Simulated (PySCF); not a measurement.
# C4H3NO3: the cost of one run

Programs: PySCF 2.14.0, with density-fitted response routines of our own. Each step states its level of theory. These are calculated values for one molecule in the gas phase, unless marked as measured. Atoms are numbered from 0 throughout.

### 1 Starting geometry

11 atoms, charge 0, multiplicity 1; geometry from: GFN2-xTB. The atoms were then displaced at random by about 0.01 Å, so the start is not that level's minimum.

Bonds of the start (Å): O0–N1 1.24, N1–O2 1.21, N1–C3 1.38, C3–C4 1.39, C4–C5 1.40, C5–C6 1.38, C6–O7 1.34, O7–C3 1.35, C4–H8 1.09, C5–H9 1.07, C6–H10 1.08.

### 2 Relaxing the molecule at PBE0-D3(BJ)/def2-SVP

What the job is given:

```
{"job": {"xc": "PBE0", "basis": "def2-SVP", "d3": "d3bj", "grid": 1, "shake": 0.01, "kind": "geom"}, "charge": 0, "multiplicity": 1}
O      2.596140    -1.096060    -0.486490
N      2.016670    -0.108390    -0.018220
O      2.554750     0.857140     0.468740
C      0.639680    -0.074620    -0.032770
C     -0.268130     0.873550     0.423330
C     -1.553450     0.381050     0.154800
C     -1.348160    -0.838890    -0.447680
O     -0.046320    -1.109690    -0.568210
H     -0.002370     1.810860     0.921560
H     -2.488600     0.843230     0.385720
H     -2.062090    -1.564020    -0.816430
```

Started as:

```console
OMP_NUM_THREADS=1 python probes_run.py task.json out
```

The driver reads the jobs from task.json and runs them one after another.

**Question.** How long does this first job take on 1 thread of Arm Neoverse V2, shared host, and how much memory does it need?

About 66 s, with a peak of 0.53 GiB.
